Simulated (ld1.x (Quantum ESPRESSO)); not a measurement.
# A PAW potential for Hf, from input to tests

Aim: build the potential from the settings below, then test how well it stands in for the atom: other configurations, scattering, ghost states and the plane-wave cutoff that it needs.

Program: ld1.x (Quantum ESPRESSO) 7.5. Reference atom: LDA (PW92), scalar-relativistic, spherical and spin-unpolarised. All values are calculated.

### Step 1. Starting point

Typed settings, in words:

```json
{
  "element": "hafnium (Hf, Z = 72)",
  "type": "PAW",
  "frozen core": "[Kr] 4d10 4f14",
  "valence charge": "12",
  "reference configuration": "5s2 5p6 5d2 6s2 6p0",
  "partial waves": "5s (bound): rcut 1.45, rcutus 2.00 bohr; 6s (bound): rcut 1.45, rcutus 2.00 bohr; 5p (bound): rcut 1.75, rcutus 2.10 bohr; 6p (bound, empty): rcut 1.75, rcutus 2.10 bohr; 5d (bound): rcut 1.80, rcutus 2.05 bohr; 5d channel at 1.05 Ry: rcut 1.80, rcutus 2.05 bohr",
  "local potential": "all-electron potential smoothed inside 1.90 bohr (lloc = -1)",
  "core correction": "Bessel-smoothed model core, default radius (core density twice the valence density)",
  "augmentation charge": "GAUSS, radius 1.10 bohr"
}
```

### Step 2. The generation run

Hf.in reads:

```
 &input
   title='Hf', zed=72., rel=1, dft='PW', iswitch=3,
   config='[Xe] 4f14 5d2 6s2 6p0',
   nld=3, rlderiv=2.30, eminld=-7.0, emaxld=5.0, deld=0.02
 /
 &inputp
   pseudotype=3, lpaw=.true., tm=.true., lloc=-1, rcloc=1.90,
   nlcc=.true., new_core_ps=.true.,
   which_augfun='GAUSS', rmatch_augfun=1.10,
   file_pseudopw='Hf.UPF', file_wfcaegen='ae.wfc', file_wfcncgen='nc.wfc', file_beta='beta', file_chi='chi', file_wfcusgen='us.wfc'
 /
6
5S  1  0   2.00   0.00  1.45  2.00  0.0
6S  2  0   2.00   0.00  1.45  2.00  0.0
5P  2  1   6.00   0.00  1.75  2.10  0.0
6P  3  1   0.00   0.00  1.75  2.10  0.0
5D  3  2   2.00   0.00  1.80  2.05  0.0
5D  3  2   0.00   1.05  1.80  2.05  0.0
 &test
   configts(1)='5s2 5p6 5d2 6s2 6p0'
 /
```

Launch:

```sh
$ ld1.x < Hf.in > Hf.out
```

Output in Hf.out (without the banner and most projector matrices):

```text
     Program LD1 v.7.5
     --------------------------- All-electron run ----------------------------

     Hf
     scalar relativistic calculation

     atomic number is 72.00
     dft =PW   lsd =0 sic =0 latt =0  beta=0.20 tr2=1.0E-14
     Exchange-correlation= PW
                           (   1   4   0   0   0   0   0)
     mesh =1271 r(mesh) =  99.31870 a.u. xmin = -7.00 dx = 0.01250
     1 Ry =  13.60569312 eV, c = 137.03599908

     n l     nl                  e(Ry)          e(Ha)          e(eV)
     1 0     1S 1( 2.00)     -4794.4767     -2397.2383    -65232.1784
     2 0     2S 1( 2.00)      -820.0299      -410.0149    -11157.0750
     2 1     2P 1( 6.00)      -720.3073      -360.1536     -9800.2800
     3 0     3S 1( 2.00)      -186.8050       -93.4025     -2541.6118
     3 1     3P 1( 6.00)      -157.0185       -78.5092     -2136.3452
     4 0     4S 1( 2.00)       -37.5852       -18.7926      -511.3722
     4 1     4P 1( 6.00)       -27.8086       -13.9043      -378.3547
     3 2     3D 1(10.00)      -121.7040       -60.8520     -1655.8670
     5 0     5S 1( 2.00)        -4.9373        -2.4686       -67.1748
     5 1     5P 1( 6.00)        -2.6250        -1.3125       -35.7152
     4 2     4D 1(10.00)       -15.1749        -7.5875      -206.4652
     4 3     4F 1(14.00)        -1.2520        -0.6260       -17.0338
     5 2     5D 1( 2.00)        -0.2110        -0.1055        -2.8701
     6 0     6S 1( 2.00)        -0.3867        -0.1934        -5.2615
     6 1     6P 1( 0.00)        -0.1077        -0.0538        -1.4650

     final scf error:  6.3E-15 reached in  24 iterations

     Etot =  -30138.398915 Ry,  -15069.199457 Ha, -410053.806855 eV

     Ekin =   33018.478184 Ry,   16509.239092 Ha,  449239.281555 eV
     Encl =  -74371.835083 Ry,  -37185.917542 Ha,-1011880.365136 eV
     Eh   =   11812.090163 Ry,    5906.045081 Ha,  160711.673893 eV
     Exc  =    -597.132178 Ry,    -298.566089 Ha,   -8124.397167 eV

     normalization and overlap integrals

     s(1S/1S) =  1.000000  <r> =   0.0190  <r2> =    0.0005  r(max) =   0.0120
     s(2S/2S) =  1.000000  <r> =   0.0804  <r2> =    0.0076  r(max) =   0.0679
     s(2P/2P) =  1.000000  <r> =   0.0717  <r2> =    0.0063  r(max) =   0.0556
     s(3S/3S) =  1.000000  <r> =   0.2088  <r2> =    0.0499  r(max) =   0.1917
     s(3P/3P) =  1.000000  <r> =   0.2087  <r2> =    0.0505  r(max) =   0.1893
     s(4S/4S) =  1.000000  <r> =   0.4685  <r2> =    0.2479  r(max) =   0.4375
     s(4P/4P) =  1.000000  <r> =   0.4979  <r2> =    0.2822  r(max) =   0.4599
     s(3D/3D) =  1.000000  <r> =   0.1890  <r2> =    0.0419  r(max) =   0.1550
     s(5S/5S) =  1.000000  <r> =   1.1343  <r2> =    1.4489  r(max) =   1.0109
     s(5P/5P) =  1.000000  <r> =   1.3430  <r2> =    2.0539  r(max) =   1.1599
     s(4D/4D) =  1.000000  <r> =   0.5354  <r2> =    0.3327  r(max) =   0.4716
     s(4F/4F) =  1.000000  <r> =   0.6772  <r2> =    0.5954  r(max) =   0.4542
     s(5D/5D) =  1.000000  <r> =   2.4918  <r2> =    7.7766  r(max) =   1.7089
     s(6S/6S) =  1.000000  <r> =   3.4246  <r2> =   13.3846  r(max) =   2.8888
     s(6P/6P) =  1.000000  <r> =   5.0299  <r2> =   29.4243  r(max) =   4.0484

     ------------------------ End of All-electron run ------------------------

     --------------------- Generating PAW atomic setup --------------------

      Generating local potential from pseudized AE potential:
      Matching radius rcloc =   1.9000

      Local pseudo, rcloc= 1.912 Estimated cut-off energy=     6.82 Ry

      Computing core charge for nlcc:

       r > 0.90 : true rho core
      Core charge pseudized with two Bessel functions
      Integrated core pseudo-charge :  27.45
      Wfc-us  5S rcutus= 2.010  Estimated cut-off energy=    13.99 Ry
      Wfc-us  6S rcutus= 2.010  Estimated cut-off energy=    28.48 Ry
      Wfc-us  5P rcutus= 2.113  Estimated cut-off energy=    19.08 Ry
      Wfc-us  6P rcutus= 2.113  Estimated cut-off energy=    35.22 Ry
      Wfc-us  5D rcutus= 2.061  Estimated cut-off energy=    26.52 Ry
      Wfc-us  5D rcutus= 2.061  Estimated cut-off energy=    31.43 Ry

     Required augmentation: GAUSS   radius:    1.100000
     Message from routine us2paw:
     GAUSS augmentation functions are ususally harder than BESSEL; use BESSEL instead unless you have discontinuity in local potential

     Estimated PAW energy = -677.627833 Ryd

     The PAW screened D coefficients
     3.23129     3.21827     0.00000     0.00000     0.00000     0.00000
     3.21827     1.78755     0.00000     0.00000     0.00000     0.00000
     0.00000     0.00000    -0.25822     0.45547     0.00000     0.00000
     0.00000     0.00000     0.45547     0.11561     0.00000     0.00000
     0.00000     0.00000     0.00000     0.00000    -0.02859    -0.01841
     0.00000     0.00000     0.00000     0.00000    -0.01841     0.00058

     The PAW descreened D coefficients (US)
     0.04697    -1.15239     0.00000     0.00000     0.00000     0.00000
    -1.15239    -1.52229     0.00000     0.00000     0.00000     0.00000
     0.00000     0.00000     1.18238    -0.74595     0.00000     0.00000
     0.00000     0.00000    -0.74595    -0.80164     0.00000     0.00000
     0.00000     0.00000     0.00000     0.00000     0.15341     0.20894
     0.00000     0.00000     0.00000     0.00000     0.20894     0.25852

     ------------------- End of pseudopotential generation -------------------

     [... the all-electron block is printed once more ...]


     Computing logarithmic derivative in   2.29241
     Computing logarithmic derivative in   2.29241
     Computing the partial wave expansion
     R is outside the sphere for l=    0 j= 0.00
     R is outside the sphere for l=    0 j= 0.00
     R is outside the sphere for l=    1 j= 0.00
     R is outside the sphere for l=    1 j= 0.00
     R is outside the sphere for l=    2 j= 0.00
     R is outside the sphere for l=    2 j= 0.00

     ---------------------- Testing the pseudopotential ----------------------

     Hf
     scalar relativistic calculation

     atomic number is 72.00   valence charge is 12.00
     dft = SLA  PW   NOGX NOGC   lsd =0 sic =0 latt =0  beta=0.20 tr2=1.0E-14
     mesh =1271 r(mesh) =  99.31870 xmin = -7.00 dx = 0.01250

     n l     nl             e AE (Ry)        e PS (Ry)    De AE-PS (Ry)
     1 0     5S   1( 2.00)       -4.93725       -4.93713       -0.00012
     2 1     5P   1( 6.00)       -2.62502       -2.62492       -0.00010
     3 2     5D   1( 2.00)       -0.21095       -0.21093       -0.00003
     2 0     6S   1( 2.00)       -0.38671       -0.38671       -0.00000
     3 1     6P   1( 0.00)       -0.10768       -0.10768        0.00000

     eps = 5.6E-15  iter = 13

     Etot =  -30138.398915 Ry,  -15069.199457 Ha, -410053.806855 eV
     Etotps =  -677.627826 Ry,    -338.813913 Ha,   -9219.596249 eV

     Ekin =     201.283853 Ry,     100.641926 Ha,    2738.606329 eV
     Encl =    -356.982522 Ry,    -178.491261 Ha,   -4856.994651 eV
     Ehrt =      75.203630 Ry,      37.601815 Ha,    1023.197518 eV
     Ecxc =    -597.132786 Ry,    -298.566393 Ha,   -8124.405445 eV
     (Ecc =     -91.181394 Ry,     -45.590697 Ha,   -1240.586072 eV)

     ---------------------- End of pseudopotential test ----------------------
```

Wall time 1.5 s (1 thread of Neoverse-V1, shared host). This counts the later configuration tests of the new file too.

All-electron and pseudo partial waves u(r) = r·R(r), from the program's wave files:

```
r (bohr)    6p AE    6p PS
   0.105   0.0414   0.0139
   0.210   0.0350   0.0535
   0.315  -0.0864   0.1131
   0.420  -0.1098   0.1841
   0.525  -0.0497   0.2566
   0.630   0.0365   0.3205
   0.735   0.1130   0.3675
   0.840   0.1659   0.3918
   0.945   0.1931   0.3911
   1.050   0.1977   0.3665
   1.155   0.1842   0.3217
   1.260   0.1576   0.2627
   1.365   0.1220   0.1959
   1.470   0.0807   0.1274
   1.575   0.0362   0.0619
   1.680  -0.0094   0.0022
   1.785  -0.0548  -0.0510
   1.890  -0.0990  -0.0983
   1.995  -0.1414  -0.1413
   2.100  -0.1813  -0.1813
   2.205  -0.2187  -0.2187
   2.310  -0.2534  -0.2534
   2.415  -0.2853  -0.2853
   2.520  -0.3144  -0.3144
   2.625  -0.3407  -0.3407
   2.730  -0.3644  -0.3644
```

### Step 3. Transferability test

Hf.test.in reads:

```
 &input
   title='Hf', zed=72., rel=1, dft='PW', iswitch=2,
   config='[Xe] 4f14 5d2 6s2 6p0'
 /
 &test
   file_pseudo='Hf.UPF', nconf=10,
   configts(1)='5s2 5p6 5d2 6s2 6p0',
   configts(2)='5s2 5p6 5d2 6s1 6p0',
   configts(3)='5s2 5p6 5d2 6s0 6p0',
   configts(4)='5s2 5p6 5d1 6s0 6p0',
   configts(5)='5s2 5p6 5d3 6s0 6p0',
   configts(6)='5s2 5p6 5d2 6s0 6p1',
   configts(7)='5s2 5p6 5d2.5 6s1.5 6p0',
   configts(8)='5s2 5p6 5d2 6s1.5 6p0',
   configts(9)='5s2 5p6 5d2 6s2 6p0', lsdts(9)=1,
   configts(10)='5s2 5p6 5d2 6s1 6p0', lsdts(10)=1
 /
```

Launch:

```sh
$ ld1.x < Hf.test.in > Hf.test.out
```

Hf.test.out, the pseudopotential blocks:

```text
     ---------------------- Testing the pseudopotential ----------------------

     Hf
     scalar relativistic calculation

     atomic number is 72.00   valence charge is 12.00
     dft =SLA  PW   NOGX NOGC   lsd =0 sic =0 latt =0  beta=0.20 tr2=1.0E-14
     mesh =1271 r(mesh) =  99.31870 xmin = -7.00 dx = 0.01250

     n l     nl             e AE (Ry)        e PS (Ry)    De AE-PS (Ry)
     1 0     5S   1( 2.00)       -4.93725       -4.93713       -0.00012
     2 1     5P   1( 6.00)       -2.62502       -2.62492       -0.00010
     3 2     5D   1( 2.00)       -0.21095       -0.21093       -0.00003
     2 0     6S   1( 2.00)       -0.38671       -0.38671       -0.00000
     3 1     6P   1( 0.00)       -0.10768       -0.10768        0.00000

     eps = 5.6E-15  iter = 13

     Etot =  -30138.398915 Ry,  -15069.199457 Ha, -410053.806854 eV
     Etotps =  -677.627826 Ry,    -338.813913 Ha,   -9219.596249 eV

     Ekin =     201.283853 Ry,     100.641926 Ha,    2738.606329 eV
     Encl =    -356.982522 Ry,    -178.491261 Ha,   -4856.994651 eV
     Ehrt =      75.203630 Ry,      37.601815 Ha,    1023.197518 eV
     Ecxc =    -597.132786 Ry,    -298.566393 Ha,   -8124.405445 eV
     (Ecc =     -91.181394 Ry,     -45.590697 Ha,   -1240.586072 eV)

     ---------------------- End of pseudopotential test ----------------------
```

9 tests gave no usable result (5s2 5p6 5d2 6s1 6p0; 5s2 5p6 5d2 6s0 6p0; 5s2 5p6 5d1 6s0 6p0; 5s2 5p6 5d3 6s0 6p0; others); the test run stopped with "negative rho".

### Step 4. Does it scatter like the atom?

Taken from the files of the generation run. The phase is arctan(r·u′/u) with u = r·R, unwrapped, with energies in Ry. A pole is an energy at which the radial function vanishes at the test radius. The pseudo phase is shifted by a multiple of π to meet the all-electron one at the reference energy. Levels narrower than the energy grid can be missing from the poles. Left out: p, where the overlap operator is not positive , so their phases aren't trusted. The last column is the largest difference on the grid between −1 and +1 Ry.

| channel | radius (bohr) | reference (Ry) | poles AE | poles PS | energies with phases within 0.05 rad (Ry) | largest difference near zero (rad) |
| --- | --- | --- | --- | --- | --- | --- |
| s | 2.29 | -0.39 | -4.80, 4.90 | -4.80, 5.00 | the whole range | 0.002 |
| d | 2.29 | -0.21 | 1.26 | 1.26, 2.55 | below 2.5 | 0.000 |

Phases (rad) along the scan:

```
E (Ry)    s AE    s PS    d AE    d PS
 -7.00   1.369   1.369   1.401   1.401
 -6.48   1.351   1.351   1.393   1.394
 -5.96   1.319   1.320   1.385   1.385
 -5.44   1.225   1.225   1.375   1.375
 -4.92  -1.396  -1.396   1.363   1.364
 -4.40  -1.709  -1.709   1.349   1.350
 -3.88  -1.764  -1.764   1.332   1.333
 -3.36  -1.800  -1.799   1.310   1.310
 -2.84  -1.834  -1.834   1.280   1.280
 -2.32  -1.874  -1.874   1.237   1.237
 -1.80  -1.927  -1.927   1.167   1.167
 -1.28  -2.005  -2.005   1.031   1.032
 -0.76  -2.130  -2.130   0.667   0.667
 -0.24  -2.367  -2.367  -0.484  -0.483
  0.28  -2.870  -2.870  -1.242  -1.242
  0.80  -3.635  -3.632  -1.472  -1.472
  1.32  -4.130  -4.128  -1.581  -1.581
  1.84  -4.364  -4.362  -1.653  -1.653
  2.36  -4.488  -4.486  -1.714  -1.718
  2.88  -4.565  -4.562  -1.776  -4.908
  3.40  -4.618  -4.615  -1.854  -4.982
  3.92  -4.657  -4.654  -1.969  -5.082
  4.44  -4.689  -4.685  -2.180  -5.246
  4.96  -4.715  -4.711  -2.663  -5.572
```

### Step 5. Plane-wave convergence, by spherical Bessel functions

A separate test, outside the generator: the pseudo-atom's Hamiltonian at the reference potential is diagonalised in spherical Bessel functions j_l(qr) that vanish at 20 bohr, with q² up to the cutoff.

No cutoffs are read. The overlap operator is not positive in p (lowest eigenvalue -0.475), so the test is not defined there. The ghost test is not conclusive.

### Step 6. Results

| quantity | value |
| --- | --- |
| cutoffs | not determined |
| bound ghosts | not determined |
| configuration tests | none solved |
| largest phase difference near zero energy, channels read | 0.002 rad |
| lowest eigenvalue of the overlap (Bessel basis) | -0.475 (p) |

What this shows: The overlap operator is not positive definite in p, so a plane-wave run would break down once the basis is large enough. The test run broke off, so the later configurations were never tried; the verdict rests on few tests. No cutoffs are read. Ghosts could not be judged. Near zero energy the phases of the channels with partial waves that could be evaluated agree within 0.002 rad. Note that the frozen 4f shell (-17 eV) lies no deeper than the valence 5s shell (-67 eV).
